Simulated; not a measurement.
# Zn17Si16P32: the cost of one run

Method: density functional theory, PAW datasets, plane waves.

## (1) The system as built

65 atoms (17 Zn, 16 Si, 32 P); a = 10.705 Å, b = 10.705 Å, c = 10.445 Å, α = 90.00°, β = 90.00°, γ = 90.00°. All atoms were shaken off their sites by about 0.02 Å along each axis; atoms next to an added one may be pushed further to make room. Defect site 1: (0.750, 0.500, 0.508). Starting moments add up to 1 μB.

Steps to follow: (2) PBEsol relaxation at the single k point (¼, ¼, ¼), on 1 × NVIDIA GB200 with 8 threads of Arm Neoverse-V2; (3) HSE06 single point at the single k point (¼, ¼, ¼), on 1 × NVIDIA GB200 with 8 threads of Arm Neoverse-V2; (4) r²SCAN single point at the single k point (¼, ¼, ¼), on 1 × NVIDIA GB200 with 8 threads of Arm Neoverse-V2.

## (2) Relaxing the atoms with PBEsol

in.yaml

```yaml
crystal:
  lattice:
    - [10.704629, -0.000052, -0.000014]
    - [-0.000052, 10.704629, -0.000014]
    - [-0.000013, -0.000013, 10.445182]
  atoms:
    - { symbol: Zn, position: [0.000412, 0.000455, 0.003469] }
    - { symbol: Zn, position: [0.999093, 0.500464, 0.998171] }
    - { symbol: Zn, position: [0.500211, 0.000330, 0.000022] }
    - { symbol: Zn, position: [0.499871, 0.499298, 0.000629] }
    - { symbol: Zn, position: [0.996617, 0.251235, 0.253509] }
    - { symbol: Zn, position: [0.000953, 0.748368, 0.249254] }
    - { symbol: Zn, position: [0.498688, 0.249728, 0.251083] }
    - { symbol: Zn, position: [0.499554, 0.751636, 0.247755] }
    - { symbol: Zn, position: [0.254193, 0.995984, 0.748581] }
    - { symbol: Zn, position: [0.250493, 0.500248, 0.748238] }
    - { symbol: Zn, position: [0.750831, 0.999360, 0.749495] }
    - { symbol: Zn, position: [0.749206, 0.502438, 0.752758], spin: 0.091 }
    - { symbol: Zn, position: [0.249272, 0.248514, 0.500080] }
    - { symbol: Zn, position: [0.250876, 0.752650, 0.501666] }
    - { symbol: Zn, position: [0.748751, 0.250689, 0.501063], spin: 0.091 }
    - { symbol: Zn, position: [0.750362, 0.750593, 0.499924], spin: 0.091 }
    - { symbol: Zn, position: [0.753105, 0.499423, 0.508144], spin: 0.091 }
    - { symbol: Si, position: [0.002788, 0.997319, 0.497043] }
    - { symbol: Si, position: [0.000282, 0.500665, 0.501225], spin: 0.091 }
    - { symbol: Si, position: [0.499177, 0.003411, 0.502115] }
    - { symbol: Si, position: [0.495991, 0.499375, 0.501345], spin: 0.091 }
    - { symbol: Si, position: [0.249371, 0.000180, 0.250850] }
    - { symbol: Si, position: [0.249145, 0.499338, 0.250115] }
    - { symbol: Si, position: [0.748437, 0.994992, 0.248624] }
    - { symbol: Si, position: [0.748746, 0.500923, 0.250669], spin: 0.091 }
    - { symbol: Si, position: [0.250671, 0.248034, 0.000027] }
    - { symbol: Si, position: [0.251591, 0.750102, 0.998402] }
    - { symbol: Si, position: [0.755206, 0.248379, 0.003733] }
    - { symbol: Si, position: [0.750347, 0.748889, 0.998381] }
    - { symbol: Si, position: [0.997801, 0.250667, 0.751440] }
    - { symbol: Si, position: [0.999853, 0.748918, 0.749391] }
    - { symbol: Si, position: [0.499186, 0.247797, 0.747958] }
    - { symbol: Si, position: [0.499506, 0.748668, 0.747124] }
    - { symbol: P, position: [0.131354, 0.124571, 0.125379] }
    - { symbol: P, position: [0.130731, 0.626421, 0.126174] }
    - { symbol: P, position: [0.631010, 0.125856, 0.126023] }
    - { symbol: P, position: [0.631195, 0.627610, 0.128654] }
    - { symbol: P, position: [0.117559, 0.123772, 0.624956] }
    - { symbol: P, position: [0.119000, 0.623603, 0.624856] }
    - { symbol: P, position: [0.620610, 0.127648, 0.623193] }
    - { symbol: P, position: [0.618203, 0.624070, 0.625503], spin: 0.091 }
    - { symbol: P, position: [0.369338, 0.373989, 0.125048] }
    - { symbol: P, position: [0.368634, 0.874976, 0.124603] }
    - { symbol: P, position: [0.865479, 0.377631, 0.123165] }
    - { symbol: P, position: [0.865659, 0.872343, 0.123399] }
    - { symbol: P, position: [0.372259, 0.116406, 0.377083] }
    - { symbol: P, position: [0.375162, 0.615343, 0.376983] }
    - { symbol: P, position: [0.878286, 0.117237, 0.374586] }
    - { symbol: P, position: [0.876522, 0.618638, 0.374391], spin: 0.091 }
    - { symbol: P, position: [0.125010, 0.379655, 0.373397] }
    - { symbol: P, position: [0.125759, 0.883611, 0.372707] }
    - { symbol: P, position: [0.627728, 0.385466, 0.377805], spin: 0.091 }
    - { symbol: P, position: [0.625800, 0.881016, 0.374132] }
    - { symbol: P, position: [0.122277, 0.367842, 0.878467] }
    - { symbol: P, position: [0.122652, 0.866033, 0.873962] }
    - { symbol: P, position: [0.630733, 0.367893, 0.872935] }
    - { symbol: P, position: [0.626851, 0.871012, 0.877366] }
    - { symbol: P, position: [0.382076, 0.377477, 0.624140] }
    - { symbol: P, position: [0.383186, 0.874943, 0.622733] }
    - { symbol: P, position: [0.883660, 0.376672, 0.623269], spin: 0.091 }
    - { symbol: P, position: [0.885346, 0.873340, 0.626575] }
    - { symbol: P, position: [0.373345, 0.133290, 0.872536] }
    - { symbol: P, position: [0.373510, 0.632758, 0.876444] }
    - { symbol: P, position: [0.875349, 0.133709, 0.876383] }
    - { symbol: P, position: [0.869769, 0.632532, 0.877584] }
  symmetry: { detect: false }
kpoints:
  mp_grid: { grid: [1, 1, 1], shift: [0.25, 0.25, 0.25] }
hamiltonian:
  xc: pbesol
total_charge: 1
magnetization:
  spin_polarized: true
scf:
  occupations: { method: fermi_dirac, width: 0.01 }
relax:
  f_tol: 0.03
  max_steps: 80
  escape_saddle: false
  adjacent_minimum: "off"
output:
  forces: true
  eigenvalues: true
  populations: true
  charged_corrections: { epsilon: 11 }
```

Started as:

```console
dft run in.yaml --threads 8 --pin off --max-ram 118750MiB --runs-dir r --events-out ev --progress --plain --backend cuda --devices 0, --max-vram 170GiB
```

Q: Estimate wall time and peak memory on 1 × NVIDIA GB200 with 8 threads of Arm Neoverse-V2, shared host.

About 4.5 s, with a peak of 2 GiB on the host.
